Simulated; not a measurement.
This script makes the interaction energy of a dimer with the counterpoise correction of CH4BN, SMILES BN=C with the program through its Python package.

Script `dimer_ch4bn.py`:
```python
import dft as az

BASIS_SET = "cc-pVDZ"
XC = "PBE0"

FIRST = [
    ("B", (-0.9732, 0.2404, -0.6315)),
    ("N", (-0.1429, -0.7277, 0.0515)),
    ("C", (0.9177, -0.3879, 0.6313)),
    ("H", (-1.9401, -0.0603, -1.1783)),
    ("H", (-0.7289, 1.4244, -0.6805)),
    ("H", (1.5509, -1.1346, 1.1296)),
    ("H", (1.3168, 0.6457, 0.6777)),
]
SECOND = [
    ("B", (2.5181, -1.1013, 3.9778)),
    ("N", (1.2341, -1.2077, 4.636)),
    ("C", (0.3117, -1.9155, 4.162)),
    ("H", (3.3668, -0.4452, 4.3945)),
    ("H", (2.8041, -1.6849, 2.9572)),
    ("H", (-0.666, -1.973, 4.6595)),
    ("H", (0.3778, -2.5074, 3.2265)),
]

def energy(atoms, ghosts=()):
    molecule = az.Crystal.molecule()
    for symbol, xyz in atoms:
        molecule = molecule.atom(symbol, xyz)
    calc = (
        molecule.calculation()
        .basis(gaussian=BASIS_SET)
        .functional(XC)
    )
    deck = calc.input()
    if ghosts:
        deck = deck.set(az.key.basis.gaussian.ghost_atoms, [{"symbol": s, "position_ang": list(xyz)} for s, xyz in ghosts])
    return az.Session.from_dict(deck).plan().execute().report["free_energy_ev"]

both = energy(FIRST + SECOND)
alone = energy(FIRST) + energy(SECOND)
ghosted = energy(FIRST, SECOND) + energy(SECOND, FIRST)
print(f"dimer {both:.6f} eV")
print(f"interaction, uncorrected   {96.485332 * (both - alone):8.3f} kJ/mol")
print(f"interaction, counterpoise  {96.485332 * (both - ghosted):8.3f} kJ/mol")
print(f"basis-set superposition    {96.485332 * (alone - ghosted):8.3f} kJ/mol")
```

How large is the interaction at this pose, and how much of it is basis-set superposition?

Uncorrected it is -1.528 kJ/mol, with the counterpoise correction -0.368 kJ/mol; the difference, 1.160 kJ/mol, is the superposition error.

The output:

Running `python dimer_ch4bn.py` prints:
```text
dimer -6526.254893 eV
interaction, uncorrected     -1.528 kJ/mol
interaction, counterpoise    -0.368 kJ/mol
basis-set superposition       1.160 kJ/mol
```

Reading the output:
- Total energies depend on the basis set; only differences at equal settings carry meaning.
- The dimer is a generated trial pose of unrelaxed monomers, not a minimum, so the figure is no binding energy, and the basis set is small.
- This level lacks the dispersion part of the attraction (electrostatics and induction are there), which can decide the sign where the interaction is weak.
- Run time: 19 s on 1 thread of Arm Neoverse N1, on a shared host, peak memory 0.29 GiB.
